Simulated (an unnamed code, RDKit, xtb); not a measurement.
**C3H10OSeSi: which of the isomers drawn lies lowest?**

A sample of isomers of C3H10OSeSi is drawn. Aim: find which of them has the lowest free energy at 298.15 K, then its properties. The sample is small against all isomers, and the most stable one of this formula need not be in it.

The funnel: GFN2-xTB relaxations, single points with a density functional, relaxations at PBE0-D3(BJ)/def2-SVP, harmonic vibrations (at GFN2-xTB), and a last energy at a higher level. All values are calculated.

### 1 Candidates

Isomers were taken from a list of plausible structures; this is a sample, not all of them. That gives 5 candidates.

```csv
label,SMILES,spin
c001,C[C@H](O)C[SiH2][SeH],singlet
c135,CC(C)O[SiH2][SeH],singlet
c346,CC[Se]C[SiH2]O,singlet
c348,CC[Se][SiH2]OC,singlet
c390,CC(C)[Se][SiH2]O,singlet
```

Candidates are built by distance geometry, with a force field where one applies, in up to four conformers (letters a to d).

### 2 Cheap relaxation of all starts

All 18 starts are relaxed the same way. One of them, c390b (taken from a list of plausible isomers, embedded by distance geometry and UFF), in full:

start.xyz reads:

```xyz
16
c390b
C      0.895287    -1.098998     1.909901
C      0.156790    -0.541924     0.623539
C      0.080021    -1.751586    -0.401746
O      0.694552     4.034066     0.810806
Se     1.116877     0.934662    -0.171421
Si     0.144117     2.455904     1.226151
H      1.913301    -1.371179     1.631963
H      0.311647    -1.967548     2.331915
H      0.939485    -0.304148     2.673843
H     -0.837741    -0.273879     0.924159
H      1.094911    -2.069206    -0.737950
H     -0.492586    -1.332610    -1.318004
H     -0.494584    -2.572651     0.038763
H     -1.260147     2.363973     1.072379
H      0.543165     2.207258     2.646374
H      1.649601     4.014630     0.934009
```

On the command line:

```sh
$ xtb start.xyz --gfn 2 --opt
```

Log, shortened:

```text
* xtb version 6.7.1
[...]
          :  # basis functions                  46          :
[...]
          :  # electrons                        38          :
[...]
          :  Hamiltonian                  GFN2-xTB          :
[...]
          :  net charge                          0          :
          :  unpaired electrons                  0          :
[...]
   *** convergence criteria satisfied after 13 iterations ***
[...]
   *** GEOMETRY OPTIMIZATION CONVERGED AFTER 14 ITERATIONS ***
[...]
   *** convergence criteria satisfied after 3 iterations ***
[...]
         ::                     SUMMARY                     ::
         :::::::::::::::::::::::::::::::::::::::::::::::::::::
         :: total energy             -20.569286623778 Eh    ::
         :: gradient norm              0.000581519448 Eh/a0 ::
         :: HOMO-LUMO gap              3.779305250002 eV    ::
         ::.................................................::
         :: SCC energy               -20.777405050305 Eh    ::
         :: -> isotropic ES            0.043329563066 Eh    ::
         :: -> anisotropic ES          0.003059700998 Eh    ::
         :: -> anisotropic XC          0.006367826793 Eh    ::
         :: -> dispersion             -0.011306445338 Eh    ::
         :: repulsion energy           0.208118426528 Eh    ::
         :: add. restraining           0.000000000000 Eh    ::
         :: total charge               0.000000000000 e     ::
         :::::::::::::::::::::::::::::::::::::::::::::::::::::
[...]
        19        2.0000           -0.3610871              -9.8257 (HOMO)
        20                         -0.2222002              -6.0464 (LUMO)
[...]
     #   Z          covCN         q      C6AA      α(0)
     1   6          3.783    -0.103    22.480     6.754
     2   6          3.833     0.036    19.943     6.354
     3   6          3.788    -0.100    22.416     6.743
     4   8          1.576    -0.466    22.222     6.361
     5  34          1.896    -0.388   249.120    27.503
     6  14          3.486     0.542   100.087    19.391
     7   1          0.925     0.051     2.302     2.373
     8   1          0.925     0.040     2.454     2.450
     9   1          0.925     0.039     2.462     2.454
    10   1          0.924     0.025     2.664     2.552
    11   1          0.925     0.052     2.297     2.370
    12   1          0.925     0.049     2.329     2.387
    13   1          0.925     0.040     2.454     2.450
    14   1          0.921    -0.060     4.339     3.258
[...]
     #   Z sym  total        # sym  WBO       # sym  WBO       # sym  WBO
 ---------------------------------------------------------------------------
     1   6      3.996 --     2      1.022     7      0.983     9      0.983
                             8      0.977
     2   6      3.980 --     1      1.022     3      1.021    10      0.966
                             5      0.965
     3   6      3.995 --     2      1.021    12      0.981    11      0.980
                            13      0.978
     4   8      2.198 --     6      1.221    16      0.880
     5  34      2.136 --     2      0.965     6      0.939
     6  14      3.923 --     4      1.221     5      0.939    14      0.873
                            15      0.865
     7   1      0.997 --     1      0.983
     8   1      0.998 --     1      0.977
     9   1      0.998 --     1      0.983
[...]
molecular dipole:
                 x           y           z       tot (Debye)
 q only:       -0.142      -0.152       0.598
   full:       -0.205      -0.280       0.755       2.111
molecular quadrupole (traceless):
[...]
          | TOTAL ENERGY              -20.569286623778 Eh   |
          | GRADIENT NORM               0.000581519448 Eh/α |
          | HOMO-LUMO GAP               3.779305250002 eV   |
           -------------------------------------------------
[...]
```

### 3 Distinct minima at GFN2-xTB

18 of the 18 relaxations converged. 18 distinct structures remain:

```csv
label,start,SMILES after,spin,energy (kcal/mol)
c135b,drawn,CC(C)O[SiH2][SeH],singlet,0.0
c135a,drawn,CC(C)O[SiH2][SeH],singlet,0.2
c390b,drawn,CC(C)[Se][SiH2]O,singlet,5.5
c390c,drawn,CC(C)[Se][SiH2]O,singlet,6.0
c390a,drawn,CC(C)[Se][SiH2]O,singlet,6.0
c390d,drawn,CC(C)[Se][SiH2]O,singlet,7.6
c348c,drawn,CC[Se][SiH2]OC,singlet,10.8
c348b,drawn,CC[Se][SiH2]OC,singlet,11.0
c348d,drawn,CC[Se][SiH2]OC,singlet,11.8
c348a,drawn,CC[Se][SiH2]OC,singlet,12.4
c346b,drawn,CC[Se]C[SiH2]O,singlet,32.1
c346a,drawn,CC[Se]C[SiH2]O,singlet,32.1
c346c,drawn,CC[Se]C[SiH2]O,singlet,32.2
c346d,drawn,CC[Se]C[SiH2]O,singlet,33.2
c001b,drawn,C[C@H](O)C[SiH2][SeH],singlet,38.5
c001a,drawn,C[C@H](O)C[SiH2][SeH],singlet,39.4
c001d,drawn,C[C@H](O)C[SiH2][SeH],singlet,39.7
c001c,drawn,C[C@H](O)C[SiH2][SeH],singlet,42.7
```

### 4 Screening with a density functional

A choice of the minima (the low ones first, few conformers of a pattern, up to a cap) and the lowest that fell apart get a single point at r2SCAN-D4/def2-SVP on the tight-binding geometry, and one at HF/STO-3G for comparison. The lowest singlets are also tried as triplets at the same geometry (label ending in t). Within 30 kcal/mol but not screened, among others: c390a, c390d, c348d, c348a. The first, c135b:

input.yaml reads:

```yaml
crystal:
  periodic: [false, false, false]
  atoms:
    - {symbol: C, position_ang: [-0.082462, -1.366840, 0.972995]}
    - {symbol: C, position_ang: [-0.559395, -1.129579, -0.454072]}
    - {symbol: C, position_ang: [-1.048420, -2.416723, -1.107398]}
    - {symbol: O, position_ang: [0.497568, -0.625352, -1.236282]}
    - {symbol: Se, position_ang: [2.667562, 0.646740, -2.887227]}
    - {symbol: Si, position_ang: [1.027268, 0.889369, -1.342465]}
    - {symbol: H, position_ang: [-0.883026, -1.795630, 1.568800]}
    - {symbol: H, position_ang: [0.762819, -2.050414, 0.967818]}
    - {symbol: H, position_ang: [0.230852, -0.428891, 1.424160]}
    - {symbol: H, position_ang: [-1.372187, -0.390698, -0.445425]}
    - {symbol: H, position_ang: [-0.246285, -3.150247, -1.120882]}
    - {symbol: H, position_ang: [-1.355695, -2.219739, -2.131172]}
    - {symbol: H, position_ang: [-1.892347, -2.819990, -0.555298]}
    - {symbol: H, position_ang: [-0.001557, 1.796810, -1.841912]}
    - {symbol: H, position_ang: [1.608539, 1.404003, -0.106197]}
    - {symbol: H, position_ang: [2.470645, -0.752986, -3.107928]}
basis:
  gaussian:
    orbitals: def2-SVP
hamiltonian:
  xc: r2scan
  dispersion: d4
scf:
  lower_state_search: off
```

On the command line:

```sh
$ dft run input.yaml --threads 4 --pin off --max-ram 7830MiB --events-out events.jsonl --progress --plain --runs-dir runs
```

Log, shortened:

```text
Warning: RAYON_NUM_THREADS=4 ignored (pool sized by the plan → 4); use --threads N
Functional definition: r2SCAN
  name "r2SCAN"
[...]
1739 factors; their error is unknown
[...]
mean field -78531.59557589 eV, -2885.9829067865 hartree, gradient 5.2e-6 eV, S^2 0.000000; 0 other end points of the search recorded, 0 dependent functions left out
reference -78531.59558803 eV, -2885.9829072327 hartree; 42, 42 occupied and 114, 114 virtual orbitals, 1739 factors
Total energy: -78531.69785472 eV, -2885.9866654641 hartree
Checks for a lower state left out: stability, starts, cluster_reference, orbital_swaps, neighbouring_geometries, increment
```

Run time: 1.9 s. Hardware: 4 threads of Arm Neoverse V1, shared host; peak memory 0.22 GiB.

Relative energies in kcal/mol, each column from its lowest structure that stays in one piece:

```csv
label,SMILES,spin,GFN2-xTB,HF/STO-3G,r2SCAN-D4/def2-SVP
c390c,CC(C)[Se][SiH2]O,singlet,6.0,3.3,0.0
c390b,CC(C)[Se][SiH2]O,singlet,5.5,4.8,2.6
c135a,CC(C)O[SiH2][SeH],singlet,0.2,0.0,3.4
c135b,CC(C)O[SiH2][SeH],singlet,0.0,0.5,7.7
c348b,CC[Se][SiH2]OC,singlet,11.0,1.6,11.4
c348c,CC[Se][SiH2]OC,singlet,10.8,2.3,14.3
c390ct,CC(C)[Se][SiH2]O,triplet,–,–,105.0
c135at,CC(C)O[SiH2][SeH],triplet,–,–,128.8
```

Measured from c390c, GFN2-xTB misplaces c135b by 14 kcal/mol against r2SCAN-D4/def2-SVP, so minima dropped on its energies alone could hide the lowest isomer.

### 5 Relaxing the best candidates

3 candidates are relaxed at PBE0-D3(BJ)/def2-SVP (chosen among the lowest in one piece, one conformer a pattern). The first, c390c:

input.yaml reads:

```yaml
crystal:
  periodic: [false, false, false]
  atoms:
    - {symbol: C, position_ang: [0.183964, 1.643107, -0.598086]}
    - {symbol: C, position_ang: [0.655063, 0.657594, 0.453215]}
    - {symbol: C, position_ang: [2.152166, 0.418504, 0.383340]}
    - {symbol: O, position_ang: [-2.551319, -0.084644, 1.351235]}
    - {symbol: Se, position_ang: [0.201149, 1.323009, 2.298704]}
    - {symbol: Si, position_ang: [-2.082328, 1.230340, 2.175383]}
    - {symbol: H, position_ang: [0.462700, 1.282865, -1.587876]}
    - {symbol: H, position_ang: [-0.897420, 1.760509, -0.567537]}
    - {symbol: H, position_ang: [0.647344, 2.615474, -0.441489]}
    - {symbol: H, position_ang: [0.116967, -0.290089, 0.351630]}
    - {symbol: H, position_ang: [2.415849, -0.000875, -0.586613]}
    - {symbol: H, position_ang: [2.469822, -0.273302, 1.161386]}
    - {symbol: H, position_ang: [2.690486, 1.355165, 0.516704]}
    - {symbol: H, position_ang: [-2.635368, 2.292908, 1.352777]}
    - {symbol: H, position_ang: [-2.520343, 1.211580, 3.564285]}
    - {symbol: H, position_ang: [-2.272806, -0.964619, 1.595271]}
basis:
  gaussian: {orbitals: def2-SVP}
magnetization: {spin_polarized: false}
hamiltonian: {xc: {name: PBE0}, dispersion: d3bj}
scf: {lower_state_search: "off"}
relax: {f_tol: 0.006}
```

On the command line:

```sh
$ dft run input.yaml --threads 4 --pin off --max-ram 7830MiB --events-out events.jsonl --progress --plain --runs-dir runs
```

Log, shortened:

```text
Warning: RAYON_NUM_THREADS=4 ignored (pool sized by the plan → 4); use --threads N
[...]
Functional definition: PBE0
  name "PBE0"
[...]
1683 factors; integrals over basis functions are off by at most 5.7e-4 eV
[...]
mean field -78518.65505796 eV, -2885.5073515240 hartree, gradient 2.9e-6 eV, S^2 0.000000; 0 other end points of the search recorded, 0 dependent functions left out
[...]
reference -78518.65508820 eV, -2885.5073526355 hartree; 42, 42 occupied and 114, 114 virtual orbitals, 1683 factors
relax step   1: F+E_penalty+E_count = -78519.03726976 eV  Δ(F+E_penalty+E_count) = +0.000e0 eV  max|allowed force component| = 1.194e0 eV/Å  Δτ_max = 0.0000 Å  (16 SCF iters, accepted)
[...]
relax step   6: F+E_penalty+E_count = -78519.15053170 eV  Δ(F+E_penalty+E_count) = +2.008e-2 eV  max|allowed force component| = 5.505e-1 eV/Å  Δτ_max = 0.1999 Å  (18 SCF iters, rejected (line search))
[...]
Atom 7 at    -0.712564     2.249150    -0.617363 Å, force    -0.003070     0.000715     0.000392 eV/Å
Atom 8 at     0.974887     2.779277    -0.426117 Å, force     0.001466     0.002041     0.000322 eV/Å
Atom 9 at    -0.102105    -0.039676     0.196221 Å, force    -0.000748    -0.001158    -0.000553 eV/Å
Atom 10 at     2.280700    -0.058399    -0.624275 Å, force     0.000276    -0.000380    -0.000789 eV/Å
Atom 11 at     2.162122    -0.511026     1.097115 Å, force     0.000121    -0.001429     0.000736 eV/Å
Atom 12 at     2.715181     1.118648     0.636802 Å, force     0.001550     0.001777     0.000204 eV/Å
Atom 13 at    -2.735134     1.842496     0.993881 Å, force    -0.000062    -0.000821    -0.000757 eV/Å
Atom 14 at    -2.628886     1.468548     3.416537 Å, force    -0.000023    -0.000329    -0.001867 eV/Å
Atom 15 at    -2.012972    -1.186948     2.253427 Å, force     0.003449     0.003719     0.003288 eV/Å
Dipole moment:     0.155532    -0.195296    -0.108412 e Å
Checks for a lower state left out: stability, starts, cluster_reference, orbital_swaps, neighbouring_geometries, increment
```

Wall time 59 s (4 threads of Arm Neoverse V1, shared host); peak memory 0.45 GiB.

Energy change by step (eV): 0.0000, -0.0757, -0.1200, -0.1251, -0.1333, -0.1133, -0.1405, -0.1443, -0.1463, -0.1474, -0.1494, -0.1514, -0.1530, -0.1539, -0.1542, -0.1544, -0.1545, -0.1546, -0.1546, -0.1546.

After the run. Bond lengths: C1–C2 1.517 Å, C2–C3 1.518 Å, C2–Se5 1.995 Å, O4–Si6 1.668 Å, Se5–Si6 2.266 Å, C1–H7 1.103 Å, C1–H8 1.099 Å, C1–H9 1.101 Å, C2–H10 1.101 Å, C3–H11 1.102 Å, C3–H12 1.099 Å, C3–H13 1.102 Å, Si6–H14 1.487 Å, Si6–H15 1.494 Å, O4–H16 0.963 Å. Some angles: C1–C2–C3 113.0°, C1–C2–Se5 111.1°, C3–C2–Se5 108.0°, C2–Se5–Si6 96.2°, O4–Si6–Se5 111.5°, C1–C2–H10 110.2°, C3–C2–H10 109.5°, Se5–C2–H10 104.8°, C2–C1–H7 110.0°, C2–C1–H8 111.9°.

### 6 After refinement

```csv
label,spin,r2SCAN-D4/def2-SVP (kcal/mol),"PBE0-D3(BJ)/def2-SVP, relaxed (kcal/mol)",time
c390c,singlet,0.0,0.0,59 s
c135a,singlet,3.4,2.9,32 s
c348b,singlet,11.4,11.1,40 s
```

c390c: Bond lengths: C1–C2 1.517 Å, C2–C3 1.518 Å, C2–Se5 1.995 Å, O4–Si6 1.668 Å, Se5–Si6 2.266 Å, C1–H7 1.103 Å, C1–H8 1.099 Å, C1–H9 1.101 Å, C2–H10 1.101 Å, C3–H11 1.102 Å, C3–H12 1.099 Å, C3–H13 1.102 Å, Si6–H14 1.487 Å, Si6–H15 1.494 Å, O4–H16 0.963 Å. Some angles: C1–C2–C3 113.0°, C1–C2–Se5 111.1°, C3–C2–Se5 108.0°, C2–Se5–Si6 96.2°, O4–Si6–Se5 111.5°, C1–C2–H10 110.2°, C3–C2–H10 109.5°, Se5–C2–H10 104.8°, C2–C1–H7 110.0°, C2–C1–H8 111.9°.

c135a: Bond lengths: C1–C2 1.518 Å, C2–C3 1.515 Å, C2–O4 1.421 Å, O4–Si6 1.656 Å, Se5–Si6 2.285 Å, C1–H7 1.101 Å, C1–H8 1.101 Å, C1–H9 1.100 Å, C2–H10 1.107 Å, C3–H11 1.101 Å, C3–H12 1.099 Å, C3–H13 1.100 Å, Si6–H14 1.485 Å, Si6–H15 1.493 Å, Se5–H16 1.472 Å. Some angles: C1–C2–C3 112.8°, C1–C2–O4 110.7°, C3–C2–O4 107.3°, C2–O4–Si6 127.3°, O4–Si6–Se5 112.6°, C1–C2–H10 108.5°, C3–C2–H10 108.9°, O4–C2–H10 108.3°, C2–C1–H7 110.4°, C2–C1–H8 111.3°.

c348b: Bond lengths: C1–C2 1.514 Å, C3–O4 1.403 Å, C2–Se5 1.974 Å, O4–Si6 1.665 Å, Se5–Si6 2.269 Å, C1–H7 1.103 Å, C1–H8 1.100 Å, C1–H9 1.100 Å, C2–H10 1.100 Å, C2–H11 1.100 Å, Si6–H12 1.495 Å, Si6–H13 1.487 Å, C3–H14 1.105 Å, C3–H15 1.100 Å, C3–H16 1.105 Å. Some angles: C1–C2–Se5 114.1°, C3–O4–Si6 123.7°, C2–Se5–Si6 96.9°, O4–Si6–Se5 113.5°, C1–C2–H10 112.0°, C1–C2–H11 111.7°, Se5–C2–H10 107.3°, Se5–C2–H11 103.9°, C2–C1–H7 110.2°, C2–C1–H8 111.2°.

### 7 Harmonic analysis of the finalists

The lowest few in one piece go on as finalists. In this search the thermal terms come from GFN2-xTB at its own nearest minimum. The first, c390c:

start.xyz reads:

```xyz
16
c390c
C      0.332616     1.908422    -0.628465
C      0.578679     0.805345     0.382730
C      2.013460     0.309049     0.380187
O     -2.434290    -0.527079     1.692848
Se     0.139322     1.415937     2.230755
Si    -2.093741     1.058788     2.083356
H      0.558654     1.544994    -1.645312
H     -0.712564     2.249150    -0.617363
H      0.974887     2.779277    -0.426117
H     -0.102105    -0.039676     0.196221
H      2.280700    -0.058399    -0.624275
H      2.162122    -0.511026     1.097115
H      2.715181     1.118648     0.636802
H     -2.735134     1.842496     0.993881
H     -2.628886     1.468548     3.416537
H     -2.012972    -1.186948     2.253427
```

On the command line:

```sh
$ xtb start.xyz --gfn 2 --ohess tight
```

Log, shortened:

```text
* xtb version 6.7.1
[...]
          :  # basis functions                  46          :
[...]
          :  # electrons                        38          :
[...]
          :  Hamiltonian                  GFN2-xTB          :
[...]
          :  net charge                          0          :
          :  unpaired electrons                  0          :
[...]
   *** convergence criteria satisfied after 13 iterations ***
[...]
   *** GEOMETRY OPTIMIZATION CONVERGED AFTER 19 ITERATIONS ***
[...]
   *** convergence criteria satisfied after 3 iterations ***
[...]
         ::                     SUMMARY                     ::
         :::::::::::::::::::::::::::::::::::::::::::::::::::::
         :: total energy             -20.568488891780 Eh    ::
         :: gradient norm              0.000075912816 Eh/a0 ::
         :: HOMO-LUMO gap              3.950208360542 eV    ::
         ::.................................................::
         :: SCC energy               -20.776094163959 Eh    ::
         :: -> isotropic ES            0.043611943675 Eh    ::
         :: -> anisotropic ES          0.003608953853 Eh    ::
         :: -> anisotropic XC          0.007143693366 Eh    ::
         :: -> dispersion             -0.011524118006 Eh    ::
         :: repulsion energy           0.207605272179 Eh    ::
         :: add. restraining           0.000000000000 Eh    ::
         :: total charge               0.000000000000 e     ::
         :::::::::::::::::::::::::::::::::::::::::::::::::::::
[...]
        19        2.0000           -0.3595405              -9.7836 (HOMO)
        20                         -0.2143729              -5.8334 (LUMO)
[...]
molecular dipole:
                 x           y           z       tot (Debye)
 q only:       -0.439      -0.436      -0.288
   full:       -0.437      -0.670      -0.496       2.391
molecular quadrupole (traceless):
[...]
          | TOTAL ENERGY              -20.568488891786 Eh   |
          | TOTAL ENTHALPY            -20.434472120716 Eh   |
          | TOTAL FREE ENERGY         -20.481273082852 Eh   |
          | GRADIENT NORM               0.000075854675 Eh/α |
[...]
```

Hardware: 4 threads of Arm Neoverse V1, shared host.

### 8 Thermal terms of the finalists

As xtb prints them, at 298.15 K, with its own treatment of low modes:

```csv
label,SMILES,spin,lowest mode (cm⁻¹),zero-point (kcal/mol),G − E (kcal/mol)
c390c,CC(C)[Se][SiH2]O,singlet,24,77.1,54.7
c135a,CC(C)O[SiH2][SeH],singlet,23,75.8,53.1
c348b,CC[Se][SiH2]OC,singlet,30,77.3,54.5
```

### 9 Last filter: a higher level

Single points at CCSD(T)/def2-SVP + MP2/def2-TZVPP - MP2/def2-SVP on the refined geometries decide the order.

c390c, CCSD(T)/def2-SVP:

input.yaml reads:

```yaml
crystal:
  periodic: [false, false, false]
  atoms:
    - {symbol: C, position_ang: [0.332616, 1.908422, -0.628465]}
    - {symbol: C, position_ang: [0.578679, 0.805345, 0.382730]}
    - {symbol: C, position_ang: [2.013460, 0.309049, 0.380187]}
    - {symbol: O, position_ang: [-2.434290, -0.527079, 1.692848]}
    - {symbol: Se, position_ang: [0.139322, 1.415937, 2.230755]}
    - {symbol: Si, position_ang: [-2.093741, 1.058788, 2.083356]}
    - {symbol: H, position_ang: [0.558654, 1.544994, -1.645312]}
    - {symbol: H, position_ang: [-0.712564, 2.249150, -0.617363]}
    - {symbol: H, position_ang: [0.974887, 2.779277, -0.426117]}
    - {symbol: H, position_ang: [-0.102105, -0.039676, 0.196221]}
    - {symbol: H, position_ang: [2.280700, -0.058399, -0.624275]}
    - {symbol: H, position_ang: [2.162122, -0.511026, 1.097115]}
    - {symbol: H, position_ang: [2.715181, 1.118648, 0.636802]}
    - {symbol: H, position_ang: [-2.735134, 1.842496, 0.993881]}
    - {symbol: H, position_ang: [-2.628886, 1.468548, 3.416537]}
    - {symbol: H, position_ang: [-2.012972, -1.186948, 2.253427]}
basis:
  gaussian:
    orbitals: def2-SVP
correlation:
  method: ccsd_t
  frozen_orbitals: {Se: 9, C: 1, Si: 5, O: 1, H: 0}
```

On the command line:

```sh
$ dft run input.yaml --threads 4 --pin off --max-ram 7830MiB --events-out events.jsonl --progress --plain --runs-dir runs
```

Log, shortened:

```text
Warning: RAYON_NUM_THREADS=4 ignored (pool sized by the plan → 4); use --threads N
Functional definition: HF
  name "HF"
[...]
1561 factors; integrals over basis functions are off by at most 1.6e-3 eV
[...]
mean field -78439.54775780 eV, -2882.6002118640 hartree, gradient 8.3e-6 eV, S^2 0.000000; 0 other end points of the search recorded, 0 dependent functions left out
18 core orbitals not correlated: weight in the atoms' cores, before any rotation towards them, 1.000 or more for the frozen orbitals, at most 0.000 for the correlated occupied ones
reference -78439.54775780 eV, -2882.6002118640 hartree; 24, 24 occupied and 114, 114 virtual orbitals, 1561 factors
second order -26.14380687 eV of doubles, -0.00000000 eV of singles
cycle   1  -26.99173583 eV  change   -8.5e-1 eV  update   1.1e-1
[...]
cycle   8  -27.81750462 eV  change    2.8e-5 eV  update   5.5e-5
perturbative correction -0.78626992 eV, -0.0288948865 hartree
Total energy: -78468.15153234 eV, -2883.6513811900 hartree
```

Run time: 42 s. Hardware: 4 threads of Arm Neoverse V1, shared host; peak memory 1.5 GiB.

(Part 1 of 2 ends here.)
